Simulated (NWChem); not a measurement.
**CH3NO2Si (SMILES N#C[SiH](O)O): levels of theory compared**

Aim: a comparison of 3 runs (HF/STO-3G, HF/3-21G, B3LYP/6-31G*) of CH3NO2Si. 

Program for the calculation: NWChem 7.3.0.

### Step 1. Starting point

The species is CH3NO2Si (8 atoms), meant as a singlet with charge 0. SMILES: `N#C[SiH](O)O`. The coordinates come from a GFN2-xTB relaxation. This is one conformer, not always the lowest.

Bond lengths: N1–C2 1.145 Å, C2–Si3 1.879 Å, Si3–O4 1.619 Å, Si3–O5 1.619 Å, Si3–H6 1.442 Å, O4–H7 0.953 Å, O5–H8 0.953 Å. Angles: N1–C2–Si3 179.8°, C2–Si3–O4 108.5°, C2–Si3–O5 108.4°, O4–Si3–O5 115.3°, C2–Si3–H6 113.5°, O4–Si3–H6 105.4°, O5–Si3–H6 105.8°, Si3–O4–H7 126.2°, Si3–O5–H8 126.2°.

### Step 2. Energy and forces at HF/STO-3G (run 1)

Input file run.py:

```python
from ase import Atoms
from ase.calculators.nwchem import NWChem

molecule = Atoms(['N', 'C', 'Si', 'O', 'O', 'H', 'H', 'H'], positions=[
    [0.977550, -1.875150, 1.633010],
    [0.561850, -0.972180, 1.064260],
    [-0.120290, 0.505610, 0.124790],
    [0.940530, 0.914920, -1.027160],
    [-1.606230, 0.136160, -0.402310],
    [-0.273860, 1.685710, 0.939950],
    [1.411810, 0.315080, -1.597800],
    [-1.891360, -0.710150, -0.734740],
])

calc = NWChem(
    label='run',
    theory='scf',
    memory='2200 mb',
    basis='STO-3G',
    basispar='spherical bse',
    scf={'nopen': '0', 'rhf': None, 'thresh': '1e-08', 'maxiter': '80'},
)
molecule.calc = calc

forces = molecule.get_forces()
print(f"energy = {molecule.get_potential_energy():.6f} eV")
print("forces (eV/A):")
for s, f in zip(molecule.symbols, forces):
    print(f"{s:2s} {f[0]:10.5f} {f[1]:10.5f} {f[2]:10.5f}")
print("dipole (e A):", molecule.get_dipole_moment().round(4))
```

Run with:

```
$ export ASE_NWCHEM_COMMAND="nwchem PREFIX.nwi > PREFIX.nwo"
$ python run.py
```

Output:

```text
energy = -14318.468137 eV
forces (eV/A):
N     0.60035   -1.32905    0.79478
C    -0.90601    2.12101   -1.04171
Si    0.46732   -1.03261    0.70201
O    -0.15123    2.12239    0.28190
O    -0.84965    1.93763    0.32129
H     0.15596   -0.68612   -0.17340
H     0.21350   -1.59866   -0.46784
H     0.46969   -1.53464   -0.41703
dipole (e A): [-0.132   0.0656 -0.4068]
```

The calculator wrote run.nwi:

```
title "run"

permanent_dir run

scratch_dir run

start run

geometry units angstrom nocenter noautosym noautoz
  N  9.7755000000000003e-01 -1.8751500000000001e+00 1.6330100000000001e+00
  C  5.6184999999999996e-01 -9.7218000000000004e-01 1.0642600000000000e+00
  Si -1.2028999999999999e-01 5.0561000000000000e-01 1.2479000000000000e-01
  O  9.4052999999999998e-01 9.1491999999999996e-01 -1.0271600000000001e+00
  O  -1.6062300000000000e+00 1.3616000000000000e-01 -4.0231000000000000e-01
  H  -2.7385999999999999e-01 1.6857100000000000e+00 9.3994999999999995e-01
  H  1.4118100000000000e+00 3.1508000000000003e-01 -1.5978000000000001e+00
  H  -1.8913599999999999e+00 -7.1014999999999995e-01 -7.3473999999999995e-01
end

memory 2200 mb

basis spherical bse noprint
   * library STO-3G
end

scf
  nopen 0
  rhf
  thresh 1e-08
  maxiter 80
end

task scf gradient
```

run.nwo:

```text
Northwest Computational Chemistry Package (NWChem) 7.3.0
             --------------------------------------------------------

           Job information
           ---------------

    nwchem branch   = 7.3.0
    use scalapack   = T
    input           = run.nwi
    prefix          = run.
    data base       = run/run.db
    status          = startup
    nproc           =        1

           Memory information
           ------------------

[... 5 lines left out ...]
    hardfail = no
[... 127 lines left out ...]
 Total energy =    -525.835442
[... 8 lines left out ...]
         Quadratically convergent ROHF
[... 15 lines left out ...]
       Final RHF  results
[... 4 lines left out ...]
      Two-electron energy =    413.612730523233
[... 41 lines left out ...]
                       ROHF Final Molecular Orbital Analysis
[... 230 lines left out ...]
                 ----------------------------------------
                 |  Time  |  1-e(secs)   |  2-e(secs)   |
                 ----------------------------------------
                 |  CPU   |       0.00   |       0.81   |
                 ----------------------------------------
                 |  WALL  |       0.00   |       0.81   |
                 ----------------------------------------

 Task  times  cpu:        3.8s     wall:        3.8s
 Total times  cpu:        3.9s     wall:        3.9s
```

Wall time 5.4 s (1 thread of Intel Xeon Platinum 8259CL at 2.50GHz (Skylake/Cascade Lake), shared host); peak memory 0.099 GiB.

### Step 3. Energy and forces at HF/3-21G (run 2)

Input file run.py:

```python
from ase import Atoms
from ase.calculators.nwchem import NWChem

atoms = Atoms(['N', 'C', 'Si', 'O', 'O', 'H', 'H', 'H'], positions=[
    [0.977550, -1.875150, 1.633010],
    [0.561850, -0.972180, 1.064260],
    [-0.120290, 0.505610, 0.124790],
    [0.940530, 0.914920, -1.027160],
    [-1.606230, 0.136160, -0.402310],
    [-0.273860, 1.685710, 0.939950],
    [1.411810, 0.315080, -1.597800],
    [-1.891360, -0.710150, -0.734740],
])

calc = NWChem(
    label='ch3no2si',
    theory='scf',
    memory='2200 mb',
    basis='3-21G',
    basispar='spherical bse',
    scf={'nopen': '0', 'rhf': None, 'thresh': '1e-08', 'maxiter': '80', 'print': 'low'},
)
atoms.calc = calc

forces = atoms.get_forces()
print(f"energy = {atoms.get_potential_energy():.6f} eV")
print("forces (eV/A):")
for s, f in zip(atoms.symbols, forces):
    print(f"{s:2s} {f[0]:10.5f} {f[1]:10.5f} {f[2]:10.5f}")
```

Run with:

```
$ export ASE_NWCHEM_COMMAND="nwchem PREFIX.nwi > PREFIX.nwo"
$ python run.py
```

Output:

```text
energy = -14420.223992 eV
forces (eV/A):
N    -0.14696    0.32848   -0.19468
C     0.11231   -0.28112    0.16856
Si    0.03749    1.01301    1.35554
O     0.80316   -0.13071   -0.80918
O    -0.84975   -0.65342   -0.37204
H     0.11616    0.00093    0.51263
H     0.37554   -0.01666   -0.43837
H    -0.44789   -0.26045   -0.22250
```

The calculator wrote ch3no2si.nwi:

```
title "ch3no2si"

permanent_dir ch3no2si

scratch_dir ch3no2si

start ch3no2si

geometry units angstrom nocenter noautosym noautoz
  N  9.7755000000000003e-01 -1.8751500000000001e+00 1.6330100000000001e+00
  C  5.6184999999999996e-01 -9.7218000000000004e-01 1.0642600000000000e+00
  Si -1.2028999999999999e-01 5.0561000000000000e-01 1.2479000000000000e-01
  O  9.4052999999999998e-01 9.1491999999999996e-01 -1.0271600000000001e+00
  O  -1.6062300000000000e+00 1.3616000000000000e-01 -4.0231000000000000e-01
  H  -2.7385999999999999e-01 1.6857100000000000e+00 9.3994999999999995e-01
  H  1.4118100000000000e+00 3.1508000000000003e-01 -1.5978000000000001e+00
  H  -1.8913599999999999e+00 -7.1014999999999995e-01 -7.3473999999999995e-01
end

memory 2200 mb

basis spherical bse noprint
   * library 3-21G
end

scf
  nopen 0
  rhf
  thresh 1e-08
  maxiter 80
  print low
end

task scf gradient
```

ch3no2si.nwo:

```text
Northwest Computational Chemistry Package (NWChem) 7.3.0
             --------------------------------------------------------

           Job information
           ---------------

    nwchem branch   = 7.3.0
    use scalapack   = T
    input           = ch3no2si.nwi
    prefix          = ch3no2si.
    data base       = ch3no2si/ch3no2si.db
    status          = startup
    nproc           =        1

           Memory information
           ------------------

[... 5 lines left out ...]
    hardfail = no
[... 111 lines left out ...]
       Final RHF  results
[... 3 lines left out ...]
      One-electron energy =  -1152.451124128075
[... 1 line left out ...]
 Nuclear repulsion energy =    212.071542548478
[... 3 lines left out ...]
                              NWChem Gradients Module
                              -----------------------

                         RHF ENERGY GRADIENTS

    atom               coordinates                        gradient
                 x          y          z           x          y          z
   1 N       1.847302  -3.543520   3.085941    0.002858  -0.006388   0.003786
   2 C       1.061743  -1.837154   2.011160   -0.002184   0.005467  -0.003278
   3 Si     -0.227315   0.955464   0.235819   -0.000729  -0.019700  -0.026361
[... 4 lines of this table left out ...]
   8 H      -3.574152  -1.341989  -1.388457    0.008710   0.005065   0.004327

 Task  times  cpu:        4.5s     wall:        4.5s
 Total times  cpu:        4.5s     wall:        4.5s
```

It took 6 s on 1 thread of Intel Xeon Platinum 8259CL at 2.50GHz (Skylake/Cascade Lake), shared host; peak memory 0.099 GiB.

### Step 4. Energy and forces at B3LYP/6-31G(d) (Cartesian functions) (run 3)

Input file ch3no2si.nw:

```
start ch3no2si
memory 2200 mb
geometry units angstroms noautosym nocenter noautoz
 N     0.977550   -1.875150    1.633010
 C     0.561850   -0.972180    1.064260
 Si   -0.120290    0.505610    0.124790
 O     0.940530    0.914920   -1.027160
 O    -1.606230    0.136160   -0.402310
 H    -0.273860    1.685710    0.939950
 H     1.411810    0.315080   -1.597800
 H    -1.891360   -0.710150   -0.734740
end
basis cartesian
 * library 6-31G*
end
dft
 xc b3lyp
 mult 1
 grid xfine
 convergence energy 1e-08
 maxiter 100
 mulliken
end
task dft gradient
```

Run with:

```
$ nwchem ch3no2si.nw > ch3no2si.out
```

Output:

```text
[...]
          Wavefunction type:  closed shell.
          No. of atoms     :     8
          No. of electrons :    46
[...]
          Charge           :     0
          Spin multiplicity:     1
[...]
          AO basis - number of functions:    85
[...]
              XC Information
              --------------
                         B3LYP Method XC Potential
                     Hartree-Fock (Exact) Exchange  0.200
                        Slater Exchange Functional  0.800 local
                    Becke 1988 Exchange Functional  0.720 non-local
              Lee-Yang-Parr Correlation Functional  0.810
                  VWN I RPA Correlation Functional  0.190 local
[...]
 d= 0,ls=0.0,diis     1   -534.5373494689 -7.47D+02  1.89D-02  1.28D+00     5.1
[...]
 d= 0,ls=0.0,diis    11   -534.6699667507 -1.56D-10  1.09D-07  2.09D-10    48.2
         Total DFT energy =     -534.669966750726
      One electron energy =    -1157.090381023397
           Coulomb energy =      461.990428344972
    Exchange-Corr. energy =      -51.641556620780
 Nuclear repulsion energy =      212.071542548479
[...]
      Total Density - Mulliken Population Analysis
     ---------------------------------------------
    Atom       Charge   Shell Charges
 -----------   ------   -------------------------------------------------------
    1 N    7     7.32   1.99  0.85  2.26  1.06  1.17 -0.02
    2 C    6     5.96   1.99  0.73  1.98  0.61  0.65 -0.01
    3 Si  14    13.20   2.00  1.99  5.96  0.97  1.64  0.08  0.26  0.30
    4 O    8     8.66   1.99  0.90  2.97  0.87  1.88  0.04
    5 O    8     8.66   1.99  0.90  2.97  0.88  1.88  0.04
    6 H    1     1.06   0.52  0.54
    7 H    1     0.57   0.47  0.10
    8 H    1     0.57   0.47  0.10
[...]
  wavefunction    = closed shell
[...]
```

It took 60 s on 1 thread of Intel Xeon Platinum 8259CL at 2.50GHz (Skylake/Cascade Lake), shared host; peak memory 0.14 GiB.

### Step 5. The series

```csv
run,level,Cartesian functions,iteration cap,energy (Eh),dipole moment (D),HOMO energy (eV),LUMO energy (eV),wall time
1,HF/STO-3G,no,80,-526.194003,2.08,-10.19,9.43,5.4 s
2,HF/3-21G,no,80,-529.933462,–,–,–,6 s
3,B3LYP/6-31G* (Cartesian functions),yes,100,-534.669967,2.76,-9.18,-0.55,60 s
```

### Step 6. Outcome

| quantity | value |
| --- | --- |
| run 3: total energy | -534.66997 Eh |
| run 3: dipole moment | 2.76 D |
| run 3: HOMO energy | -9.18 eV |
| run 3: LUMO energy | -0.55 eV |
| run 3: HOMO–LUMO gap | 8.64 eV |
| run 3: largest force on an atom | 2.587 eV/Å |

What this shows: In run 1 the basis is minimal, so the values are rough. All runs together took 72 s, the longest 60 s.
